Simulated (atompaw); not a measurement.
# A PAW (atompaw) potential for copper, from input to tests

Do these settings give a usable potential? It is generated, then checked for scattering, ghosts and hardness.

The numbers are computed with atompaw 4.2.0.5 (LDA (PW92), scalar-relativistic, spin-unpolarised reference atom).

**1. The atom and the settings**

Typed settings, in words:

```
element                 : copper (Cu, Z = 29)
type                    : PAW
frozen core             : [Ne]
valence charge          : 19
reference configuration : 3s2 3p6 3d10 4s1 4p0
partial waves           : 3s (bound); 4s (bound); 3p (bound); 4p (bound, empty); 3d (bound); 3d channel at 0.05 Ry
local potential         : troulliermartins scheme with l = 3 at 0 Ry, radius 0.85 bohr
core correction         : smooth core density matched at 0.65 bohr
augmentation charge     : besselshape compensation charge, radius 0.95 bohr; PAW radius 1.25 bohr; waves and projectors: bloechl
```

The outer shells as boxes (Hund's rule for the drawing; the calculation is spin-unpolarised):

```
[Ne] core
3s [↑↓]
3p [↑↓][↑↓][↑↓]
3d [↑↓][↑↓][↑↓][↑↓][↑↓]
4s [↑ ]
4p [  ][  ][  ]
```

The nodes and maxima of the atom's own shells, from an earlier all-electron run, set the scale for the radii.

All-electron outer shells of the reference configuration (LDA (PW92), scalar-relativistic, ld1.x):

| shell | level (eV) | outermost node (bohr) | outermost maximum (bohr) |
| --- | --- | --- | --- |
| 2s | -1060.39 | 0.07 | 0.20 |
| 2p | -916.43 | – | 0.16 |
| 3s | -114.15 | 0.29 | 0.61 |
| 3p | -72.03 | 0.26 | 0.62 |
| 3d | -5.32 | – | 0.60 |
| 4s | -4.86 | 0.89 | 2.24 |
| 4p | -0.78 | 0.98 | 3.52 |

**2. Generation**

File Cu.input:

```
Cu 29
LDA-PW scalarrelativistic loggrid 1500 logderivrange -10 5 376
4 4 3 0 0 0
4 0 1
4 1 0
0 0 0
c
c
v
v
c
v
v
v
2
1.25 0.95 0.85 0.65
n
n
y
0.05
n
bloechl besselshape
3 0 troulliermartins
PWSCFOUT
UPFDX 0.0125d0 UPFXMIN -7.d0 UPFZMESH 29.d0
END
```

The run is started by

```
atompaw < Cu.input > Cu.log
```

What the program wrote to the file Cu (summary file):

```text
 Completed calculations for Cu (AE)

 Exchange-correlation type: LDA, Perdew-Wang correlation

 Radial integration grid is logarithmic 
 r0 =   2.8831811E-04 h =   8.3612251E-03   n =      1500 rmax =   8.0000000E+01

 Scalar relativistic calculation

 AEatom converged in  37 iterations
   nz     =  29.00
   delta  =       5.538556858399E-17

 All Electron Orbital energies:         
  n  l      occupancy      energy
  1  0      2.0000000E+00 -6.4923992E+02
  2  0      2.0000000E+00 -7.7937446E+01
  3  0      2.0000000E+00 -8.3899106E+00
  4  0      1.0000000E+00 -3.5708831E-01
  2  1      6.0000000E+00 -6.7356052E+01
  3  1      6.0000000E+00 -5.2942764E+00
  4  1      0.0000000E+00 -5.7479403E-02
  3  2      1.0000000E+01 -3.9134668E-01

 Total energy
   Total                    :    -3304.52699364493401

 ---
 Completed calculations for Cu (SC)

 Exchange-correlation type: LDA, Perdew-Wang correlation

 Radial integration grid is logarithmic 
 r0 =   2.8831811E-04 h =   8.3612251E-03   n =      1500 rmax =   8.0000000E+01

 Scalar relativistic calculation

 SCatom converged in   3 iterations
   nz     =  29.00
   delta  =       5.403582546101E-17

 Valence Electron Orbital energies:         
  n  l      occupancy      energy
   3  0      2.0000000E+00 -8.3899106E+00
   4  0      1.0000000E+00 -3.5708831E-01
   3  1      6.0000000E+00 -5.2942764E+00
   4  1      0.0000000E+00 -5.7479402E-02
   3  2      1.0000000E+01 -3.9134668E-01

 Total energy
   Total                    :    -3304.52699365398803
   Valence                  :     -481.38447543446739

 PAW parameters: 
       lmax =            2
         rc =    1.2539160165281618     
        irc =         1003
   rc_shape =   0.95149388145802449     
    rc_vloc =   0.85346329527474707     
    rc_core =   0.65304085651930799     
   Vloc: Norm-conserving Troullier-Martins with l= 3;e=   0.0000E+00
   Projector type: Bloechl + Gram-Schmidt ortho.
   Bessel compensation charge shape zeroed at   9.5149E-01

 Number of basis functions     6
 No.   n  nodes  l      Energy         Cp coeff         Occ
  1    3    2    0   -0.8389911E+01 -0.3508421E+02  0.2000000E+01
  2    4    3    0   -0.3570883E+00 -0.4351418E+02  0.1000000E+01
  3    3    1    1   -0.5294276E+01 -0.1538589E+02  0.6000000E+01
  4    4    2    1   -0.5747940E-01 -0.1899539E+02  0.0000000E+00
  5    3    0    2   -0.3913467E+00  0.5724152E+01  0.1000000E+02
  6  999    1    2    0.5000000E-01  0.8102006E+02  0.0000000E+00

 Eigenvalues of overlap operator (in the basis of projectors):
    1        3.98998931E-03
    2        8.82306954E-02
    3        4.84006727E-01
    4        3.66703569E+00
    5        4.56854337E+00
    6        2.97030428E+01

 Orbital leakage outside PAW augmentation regions
   orb  is_core?  %out_of_sphere
   1 0    T           0.00
   2 0    T           0.00
   3 0    F           4.11
   4 0    F          96.29
   2 1    T           0.00
   3 1    F           6.94
   4 1    F          99.09
   3 2    F          27.21

 Summary of PAW energies
   Total valence energy     :   -481.38451396474545
   Smooth energy            :    273.08831747380714
   One center               :   -754.47283143855259
   Smooth kinetic           :    295.70266248232286
   Vloc energy              :   -100.98889919698834
   Smooth exch-corr         :    -64.26855163145737
   One-center xc            :    -65.53483731478801
```

It took 13 s on 1 thread of Intel Xeon Platinum 8175M at 2.50GHz, shared host.

Partial waves on a coarse radial grid (AE all-electron, PS pseudo):

```tsv
r (bohr)	3d AE	3d PS	4p AE	4p PS
0.048	0.0179	0.0024	-0.0399	0.0050
0.096	0.0945	0.0182	-0.0769	0.0193
0.144	0.2180	0.0580	-0.0785	0.0412
0.192	0.3618	0.1271	-0.0526	0.0682
0.240	0.5048	0.2240	-0.0130	0.0968
0.288	0.6336	0.3415	0.0294	0.1239
0.337	0.7436	0.4706	0.0685	0.1467
0.385	0.8282	0.5932	0.0992	0.1624
0.433	0.8906	0.7011	0.1211	0.1706
0.481	0.9329	0.7876	0.1342	0.1715
0.529	0.9581	0.8503	0.1395	0.1660
0.577	0.9692	0.8905	0.1380	0.1557
0.625	0.9690	0.9121	0.1309	0.1417
0.673	0.9601	0.9194	0.1196	0.1254
0.721	0.9447	0.9162	0.1048	0.1074
0.769	0.9245	0.9054	0.0876	0.0883
0.817	0.9009	0.8887	0.0686	0.0684
0.865	0.8750	0.8677	0.0484	0.0479
0.913	0.8478	0.8436	0.0276	0.0270
0.962	0.8191	0.8170	0.0059	0.0055
1.010	0.7908	0.7898	-0.0154	-0.0157
1.058	0.7625	0.7621	-0.0366	-0.0367
1.106	0.7346	0.7345	-0.0575	-0.0575
1.154	0.7073	0.7073	-0.0779	-0.0779
1.202	0.6807	0.6807	-0.0978	-0.0978
1.250	0.6548	0.6548	-0.1171	-0.1171
```

**3. Scattering by logarithmic derivatives**

Taken from the files of the generation run. The phase is arctan(r·u′/u) with u = r·R, unwrapped, with energies in Ry. A pole is an energy at which the radial function vanishes at the test radius. The pseudo phase is shifted by a multiple of π to meet the all-electron one at the reference energy. Levels narrower than the energy grid can be missing from the poles. The last column is the largest difference on the grid between −1 and +1 Ry.

```tsv
channel	radius (bohr)	reference (Ry)	poles AE	poles PS	window around the reference with phases within 0.05 rad (Ry)	largest difference near zero (rad)
s	1.25	-0.36	-7.24	-7.24	below 5.0	0.000
p	1.25	-0.06	-3.86	-3.86	the whole range	0.000
d	1.25	-0.39	1.56	1.54	below 3.6	0.000
```

Phases (rad) along the scan:

```tsv
E (Ry)	d AE	d PS	p AE	p PS
-10.00	1.319	1.314	1.226	1.226
-9.52	1.312	1.308	1.202	1.202
-9.04	1.305	1.300	1.172	1.172
-8.56	1.297	1.293	1.132	1.131
-8.08	1.289	1.284	1.075	1.075
-7.60	1.279	1.274	0.987	0.987
-7.12	1.268	1.264	0.836	0.836
-6.64	1.256	1.252	0.532	0.532
-6.16	1.242	1.238	-0.110	-0.110
-5.68	1.226	1.222	-0.847	-0.847
-5.20	1.206	1.202	-1.230	-1.230
-4.72	1.183	1.179	-1.413	-1.413
-4.24	1.154	1.151	-1.517	-1.517
-3.76	1.118	1.115	-1.583	-1.583
-3.28	1.069	1.067	-1.631	-1.631
-2.80	1.002	0.999	-1.668	-1.668
-2.32	0.899	0.897	-1.698	-1.698
-1.84	0.729	0.727	-1.724	-1.724
-1.36	0.413	0.412	-1.748	-1.748
-0.88	-0.157	-0.157	-1.770	-1.770
-0.40	-0.784	-0.784	-1.791	-1.791
0.08	-1.163	-1.163	-1.812	-1.812
0.56	-1.366	-1.366	-1.833	-1.833
1.04	-1.486	-1.486	-1.856	-1.856
1.52	-1.566	-1.567	-1.879	-1.879
2.00	-1.625	-1.628	-1.905	-1.905
2.48	-1.671	-1.680	-1.933	-1.933
2.96	-1.711	-1.728	-1.965	-1.965
3.44	-1.747	-1.784	-2.001	-2.001
3.92	-1.780	-1.869	-2.043	-2.043
4.40	-1.813	-2.127	-2.092	-2.093
4.88	-1.846	-4.249	-2.151	-2.153
```

**4. Plane-wave convergence, by spherical Bessel functions**

A separate test, outside the generator: the pseudo-atom's Hamiltonian at the reference potential is diagonalised in spherical Bessel functions j_l(qr) that vanish at 20 bohr, with q² up to the cutoff.

All-electron valence levels (Ry): 3s -8.3899, 4s -0.3571, 3p -5.2943, 4p -0.0575, 3d -0.3913. The lowest levels of each channel (Ry) by cutoff; the last column sums, over occupied levels, occupation times the distance from the level at 400 Ry. A positive value at high cutoff is not a bound level.

```tsv
cutoff (Ry)	s #1	s #2	p #1	p #2	d #1	f #1	Σ f·Δε (mRy)
8	-1.8259	-0.0838	-0.6737	0.0177	0.0654	0.1135	45692.5
15	-2.4285	-0.1383	-1.2044	0.0053	0.0652	0.1135	41246.3
25	-4.3039	-0.2592	-1.8911	-0.0077	0.0643	0.1135	33245.0
40	-6.8504	-0.3300	-3.0185	-0.0262	-0.1016	0.1135	19657.9
55	-7.8300	-0.3459	-4.0234	-0.0406	-0.2861	0.1135	9809.2
90	-8.3467	-0.3558	-5.0517	-0.0540	-0.3764	0.1135	1692.6
120	-8.3681	-0.3564	-5.2597	-0.0569	-0.3863	0.1135	302.2
180	-8.3796	-0.3568	-5.2921	-0.0574	-0.3905	0.1135	42.1
260	-8.3893	-0.3571	-5.2935	-0.0574	-0.3912	0.1135	7.0
400	-8.3899	-0.3571	-5.2943	-0.0574	-0.3913	0.1135	0.0
```

The sum stays within 10 mRy from 260 Ry and within 1 mRy only somewhere over 300 Ry. The sum leaves out empty levels, which can need more. Ghost test: no level below the all-electron spectrum of its channel (s, p, d, f tested).

**5. Summary of results**

| quantity | value |
| --- | --- |
| cutoffs for 10 and 1 mRy, occupied levels | 260 Ry and over 300 Ry |
| bound ghosts | none found |
| largest phase difference near zero energy, channels read | 0.000 rad |
| lowest eigenvalue of the overlap (Bessel basis) | 0.001 (d) |
| share of valence orbitals outside the PAW sphere | 3s 4 %, 4s 96 %, 3p 7 %, 4p 99 %, 3d 27 % |
| UPF file | written |

What this shows: The overlap operator is nearly singular (0.001). The potential is very hard: the looser tolerance needs 260 Ry. The tighter tolerance needs over 300 Ry, and converged work needs a cutoff nearer that. The Bessel-basis test finds no level below the valence levels. Near zero energy the phases of the channels with partial waves agree within 0.001 rad. These are tests on the free atom; a crystal test is still owed.
